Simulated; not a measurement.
# SiGeS3: properties of a relaxed candidate, part 2 of 3

Aim: for this structure of SiGeS3, get its elastic tensor, locate the band edges and the effective masses and see how the gap depends on the level of theory.

DFT PBE, scalar-relativistic, plane waves, PAW.

### Step 4. Eigenvalues a small step from each edge

input.yaml reads:

```yaml
crystal:
  lattice:
    - [3.4057237406, 0.0, 0.0]
    - [0.0, 3.2577394508, 6.4539483228]
    - [0.0, -3.2577394508, 6.4539483228]
  atoms:
    - { symbol: Si, position: [0.0, 0.0604012944, 0.0604012944] }
    - { symbol: Ge, position: [0.5, 0.563420295, 0.563420295] }
    - { symbol: S, position: [0.5, 0.954114454, 0.954114454] }
    - { symbol: S, position: [0.0, 0.891587335, 0.4224765815] }
    - { symbol: S, position: [0.0, 0.4224765815, 0.891587335] }
basis:
  ecutwfc: 420
kpoints:
  mp_grid: { grid: [8, 6, 6] }
hamiltonian:
  xc: pbe
scf:
  occupations: { method: gaussian, width: 0.02 }
output:
  forces: false
  stress: false
  eigenvalues: true
  eigenstates:
    kpoints:
      - [0.0, 0.0, 0.0]
      - [0.010840755, 0.0, 0.0]
      - [-0.010840755, 0.0, 0.0]
      - [0.0, 0.010369707, -0.010369707]
      - [0.0, -0.010369707, 0.010369707]
      - [0.0, 0.020543556, 0.020543556]
      - [0.0, -0.020543556, -0.020543556]
      - [0.007665572, 0.00733249, -0.00733249]
      - [-0.007665572, -0.00733249, 0.00733249]
      - [0.007665572, 0.014526487, 0.014526487]
      - [-0.007665572, -0.014526487, -0.014526487]
      - [0.0, 0.021858977, 0.007193997]
      - [0.0, -0.021858977, -0.007193997]
      - [0.006258913, 0.01784778, 0.005873874]
      - [-0.006258913, -0.01784778, -0.005873874]
      - [0.328125, 0.0, 0.0]
      - [0.338965755, 0.0, 0.0]
      - [0.317284245, 0.0, 0.0]
      - [0.328125, 0.010369707, -0.010369707]
      - [0.328125, -0.010369707, 0.010369707]
      - [0.328125, 0.020543556, 0.020543556]
      - [0.328125, -0.020543556, -0.020543556]
      - [0.335790572, 0.00733249, -0.00733249]
      - [0.320459428, -0.00733249, 0.00733249]
      - [0.335790572, 0.014526487, 0.014526487]
      - [0.320459428, -0.014526487, -0.014526487]
      - [0.328125, 0.021858977, 0.007193997]
      - [0.328125, -0.021858977, -0.007193997]
      - [0.334383913, 0.01784778, 0.005873874]
      - [0.321866087, -0.01784778, -0.005873874]
    e_range: [-3.111291, 3.111291]
checkpoint:
  read: start.run
  write: ck
  compress: false
  write_wavefunctions: false
  write_every: 100000
```

Started as:

```console
$ dft run input.yaml --threads 1 --pin off --max-ram 2560MiB --backend cpu --events-out ev --progress --plain --runs-dir out
```

The program printed:

```text
Warning: checkpoint.read: basis.xc_grid differs: saved 2, current 1 (points along each axis for each point of the dense box; where the key is left out runs that use forces, runs that use the stress, dielectric runs by a finite field, finite-displacement phonons, runs of phonons.displacement_patterns under a GGA or a meta-GGA, phonons by method: dfpt, dielectric runs by the response, runs on support functions, runs on PAW files under a meta-GGA or a hybrid on one, runs at kind: all_electron or under a hybrid on a GGA, runs under a text's formulas of a gradient, and runs on PAW files that evaluate rPW86 or Becke's exchange or LYP's correlation can take a finer level, which can go by the root key accuracy; a number is taken as typed: the saved number, typed, holds this deck to the state's level, where the deck is accepted there); the SCF iterates at this deck's level from the saved density; a trajectory continued from that state goes on on another energy surface; basis.xc_grid: 2, typed and accepted, keeps it on the saved one
Warning: RAYON_NUM_THREADS=1 ignored (pool sized by the plan → 1); use --threads N
Engine: dft, x86_64-unknown-linux-gnu
Pseudopotentials: kind: paw
Pseudopotential: Si, paw, valence charge 4, recommended cutoff 420 eV (normal), Si.paw
Pseudopotential: Ge, paw, valence charge 14, recommended cutoff 420 eV (normal), Ge.paw
Pseudopotential: S, paw, valence charge 6, recommended cutoff 420 eV (normal), S.paw
Functional definition: PBE
  parameter kappa = 0.804
  parameter beta = 0.06672455060314922
  exchange = pbe_x(kappa = kappa, mu = beta*pi^2/3)
  correlation = pbe_c(beta = beta)
Crystal: 5 atoms, lattice volume = 143.213 Å³
Basis set: ecut = 420 eV, 2801 PW (Γ)
Bands: 23, of which v1, the nominal top of the filled ones, is band 18 counted from 1 (17 counted from 0)
Symmetry: 4 space group operations
Space group: Amm2 (ITA 38), of the structure as read, at distance tolerance 5.2e-5 Å
k-points: 65 of 288 (time reversal used)
Non-local potential: Si, projectors of the file, l = 0: 2, l = 1: 2, l = 2: 2
Non-local potential: Ge, projectors of the file, l = 0: 2, l = 1: 2, l = 2: 3, l = 3: 1
Non-local potential: S, projectors of the file, l = 0: 2, l = 1: 2, l = 2: 2
PAW form: soft (Blöchl's): semilocal exchange-correlation on the pseudo side does not see the compensation charge
PAW one-centre angular grid: Si, 110 points (default); XC on 64 Gauss nodes
PAW one-centre angular grid: Ge, 590 points (default); XC on 64 Gauss nodes
PAW one-centre angular grid: S, 110 points (default); XC on 64 Gauss nodes
Initial density: read from a saved state, or passed on in memory by an earlier SCF of this step, an earlier step, the calling program or the single point that the run made first
Initial wavefunctions: pseudopotential atomic-orbital guess
Functional: x = pbe(κ = 0.804, μ = 0.2195149727645171), c = pbe(β = 0.06672455060314922)
iter 1 solved again at ethr=1.16e-6 eV; its pass at ethr=3.10e-3 eV (dr2=4.19e-4 eV) is discarded
SCF iter   1: F=—  HF=-7639.183850 eV  |F-HF|=—  |Δ(HF+E_count)|=         —  Δρ=5.03e-6  dr2=4.67e-8  ethr=1.16e-6  ⟨swp⟩=3.1  Hψ=11930  notcnv=0
eigensolver tolerance schedule: the retry pair's looser diagonalisation over-reported the residual by 8969.87 of it (diagonalisation noise at an unbounded share of the residual, at the tolerance the schedule requests for it); recorded, not acted on — ethr = c·dr2/N_el stays at c = 1.0e-1
preconditioner: auto → Resta (q_TF=auto, 2.167 Å⁻¹)  ε∞=3.9  [insulator: Δε(μ)=1.672 eV  Ē_g=9.291 eV  σ=0.020 eV  W_gap=1.00  n_scr=32 (ndim 8)  ℏωp=15.8 eV  f_vac=0.216  D(μ)=0.00/eV (n_scr^D=0)  ε∞_Penn≈3.9]
SCF iter   2: F=—  HF=-7639.183851 eV  |F-HF|=—  |Δ(HF+E_count)|=   7.05e-7  Δρ=3.17e-6  dr2=2.46e-8  ethr=1.30e-10  ⟨swp⟩=6.2  Hψ=5868  notcnv=0
SCF iter   3: F=-7639.183851 eV  HF=-7639.183851 eV  |F-HF|=9.15e-9  |Δ(HF+E_count)|=   1.19e-8  Δρ=1.70e-6  dr2=8.24e-9  ethr=6.83e-11  ⟨swp⟩=1.0  Hψ=3886  notcnv=0
SCF 1 converged in 3 iterations: F = -7639.183851 eV  dr2 = 8.24e-9
NSCF: frozen V_eff on 30 k-points
SCF converged after 3 iterations
Free energy (F): -7639.183851 eV
Harris-Foulkes:  -7639.183851 eV  (|F-HF|=9.15e-9)
Internal energy: -7639.183851 eV  (E = F + TS)
E sigma→0 (E₀):  -7639.183851 eV
Fermi energy:    3.446533 eV
--- Per-component energies (eV) ---
  E_band       = -289.762625
  E_kinetic    = 470.522786
  E_local      = -4193.263799  (includes V_loc(G=0)·N_el)
  E_nonlocal   = 524.019893
  E_hartree    = 1800.659857
  E_xc         = -421.297919
  E_vxc        = -372.218780  (∫ρ·V_xc dr)
  E_paw        = -4328.019074  (= ΣΔE_a)
  E_vpaw       = -320.142224  (= ΣTr[D̂ρ^β])
  E_aug_tail   = 0.000301  (compensation charges beyond the density's cutoff)
  E_ewald      = -1491.805897
  E_smearing   = -0.000000  (= −TS)
  E_closure    = -0.000000  (closes the sum)
  Σ components = -7639.183851   (vs F -7639.183851, Δ=0.00e0)
--- Band table (eV; the first three rows and the last of 65) ---
  k-point 0: bands = ["-21.4547", "-21.4405", "-21.4399", "-21.4369", "-21.4363", "-11.7871", "-10.2267", "-9.5519", "-5.5832", "-3.1044", "-1.3529", "-0.4531", "-0.0914", "0.9053", "1.5554", "1.6266", "1.7963", "2.6106", "4.3771", "4.9730", "6.9367", "7.0568", "7.0615"]
  k-point 1: bands = ["-21.4547", "-21.4405", "-21.4399", "-21.4369", "-21.4363", "-11.7384", "-10.3091", "-9.5938", "-5.3304", "-3.1214", "-1.5066", "-0.4406", "0.0493", "0.4362", "1.4840", "1.5550", "1.9539", "2.5518", "4.6084", "5.2394", "6.6783", "7.1023", "7.2422"]
  k-point 2: bands = ["-21.4547", "-21.4405", "-21.4399", "-21.4369", "-21.4363", "-11.6199", "-10.5068", "-9.6510", "-4.7291", "-3.1840", "-1.8876", "-0.4148", "-0.3562", "0.4731", "1.2408", "1.5542", "2.1226", "2.4390", "4.8432", "5.5833", "6.4216", "7.2769", "7.6841"]
  k-point 64: bands = ["-21.4522", "-21.4499", "-21.4377", "-21.4359", "-21.4258", "-10.2947", "-9.8064", "-8.9004", "-5.4353", "-4.8735", "-2.6925", "-1.2489", "-1.0380", "-0.0206", "0.0253", "1.1814", "1.4236", "2.1939", "4.6394", "5.2794", "6.0095", "6.7618", "6.8015"]
```

It took 41 s on 1 thread of Intel Xeon at 2.50GHz (Skylake/Cascade Lake), shared host; peak memory 0.46 GiB.

The search puts the valence top at k = (0.000, 0.000, 0.000) and the conduction bottom at (0.328, 0.000, 0.000), 1.61 eV apart.

Effective masses from the curvature, by central differences over 0.02 1/Å, in electron masses along Cartesian directions (n/a: flat, of the wrong sign, or not an extremum):

| carrier | band | x | y | z | [110] | [101] | [011] | [111] |
| --- | --- | --- | --- | --- | --- | --- | --- | --- |
| hole | 18 | 0.31 | 1.51 | n/a | 0.51 | 0.61 | 2.99 | 0.76 |
| electron | 19 | 0.44 | 0.40 | 4.34 | 0.42 | 0.80 | 0.74 | 0.60 |

(Continued in part 3 of 3.)
